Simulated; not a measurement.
## a series on the rocksalt structure: TiC, TiSi, TiGe, TiSn, TiPb: a table of relaxed lattice constants and trends, step by step

Program: the DFT code, driven from Python.

At the Python prompt:
```pycon
>>> import warnings
>>> import dft as az
>>> import numpy as np
>>> ECUT = 520
>>> K_SPACING = 0.15
>>> OCCUPATIONS = "cold"
>>> SIGMA = 0.05
>>> def rocksalt(a_site, b_site, a):
...     return az.Crystal.rocksalt(a_site, b_site, a=a)
...
>>> def run_phase(name, crystal, relax=True):
...     calc = crystal.calculation()
...     calc = calc.functional(az.Functional.PBE)
...     calc = calc.basis(ECUT)
...     calc = calc.kpoints(spacing=K_SPACING)
...     calc = calc.occupations(OCCUPATIONS, width=SIGMA).stress()
...     calc = calc.band_table()
...     if relax:
...         calc = calc.relax(force_tolerance=0.02, cell=True)
...     return calc.run(threads=1)
...
>>> def bulk_modulus(name, outcome, step=0.01):
...     # B = -V dP/dV from the pressures of two uniformly scaled cells, atoms held at their fractions
...     pressure = []
...     for factor in (1 - step, 1.0, 1 + step):
...         cell = az.Crystal(lattice=az.Lattice.of(outcome.lattice.cell_ang * factor ** (1 / 3)))
...         for site in outcome.report["lattice"]["sites"]:
...             cell = cell.atom(site["symbol"], site["position_frac"])
...         pressure.append(np.trace(run_phase(name, cell, relax=False).report["stress_gpa"]) / 3)
...     slope, bend = (pressure[0] - pressure[2]) / (2 * step), abs(pressure[0] + pressure[2] - 2 * pressure[1])
...     # a jump of mesh or basis between the cells shows as a kink: no modulus then
...     return float(slope) if bend < 12 * step**2 * abs(slope) + 0.15 and abs(pressure[1]) < 1.5 else float("nan")
...
>>> def volume_per_atom(outcome):
...     return abs(np.linalg.det(outcome.lattice.cell_ang)) / len(outcome.lattice.sites)
...
>>> # the lattice constants below are starting guesses
>>> warnings.simplefilter("ignore", az.DeckWarning)
>>> phases = {}
>>> phases["TiC"] = rocksalt("Ti", "C", 4.32)
>>> phases["TiSi"] = rocksalt("Ti", "Si", 4.96)
>>> phases["TiGe"] = rocksalt("Ti", "Ge", 5.12)
>>> phases["TiSn"] = rocksalt("Ti", "Sn", 5.47)
>>> phases["TiPb"] = rocksalt("Ti", "Pb", 5.6)
>>> done = {}
>>> for name, crystal in phases.items():
...     done[name] = run_phase(name, crystal)
...     print(f"{name}: {done[name].report['energy_sigma0_ev']:.4f} eV, {len(done[name].lattice.sites)} atoms")
...
TiC: -2752.2756 eV, 2 atoms
TiSi: -3136.3620 eV, 2 atoms
TiGe: -6795.6028 eV, 2 atoms
TiSn: -8524.0070 eV, 2 atoms
TiPb: -14405.6313 eV, 2 atoms
>>> rows = [(name, (4 * len(o.lattice.sites) * volume_per_atom(o)) ** (1 / 3), volume_per_atom(o), bulk_modulus(name, o)) for name, o in done.items()]
>>> print("  compound       a (A)  V (A^3/atom)     B (GPa)")
  compound       a (A)  V (A^3/atom)     B (GPa)
>>> for row in rows:
...     print(f"{str(row[0]):>10}  {row[1]:10.3f}  {row[2]:12.3f}  {row[3]:10.0f}")
...
       TiC       4.333        10.167         251
      TiSi       5.093        16.515         114
      TiGe       5.194        17.511         109
      TiSn       5.601        21.962          84
      TiPb       5.720        23.395          76
```

From smallest to largest: TiC (10.17 Å³), TiSi (16.51 Å³), TiGe (17.51 Å³), TiSn (21.96 Å³) and TiPb (23.39 Å³). The largest is 130 % above the smallest.

Caveats:
- Total energies depend on the potentials; only differences at equal settings carry meaning.
- The bulk modulus is taken at fixed shape and positions, an upper value where these are free.
- Pressure is positive in compression.
- Spin-orbit coupling, which matters for elements this heavy, is left out.
- The cells are built on a prototype by substitution; a member may or may not take this structure in nature.
- It ran for 2.9 min on 1 thread of Arm Neoverse V2, with other jobs on the host, peak memory 0.55 GiB.
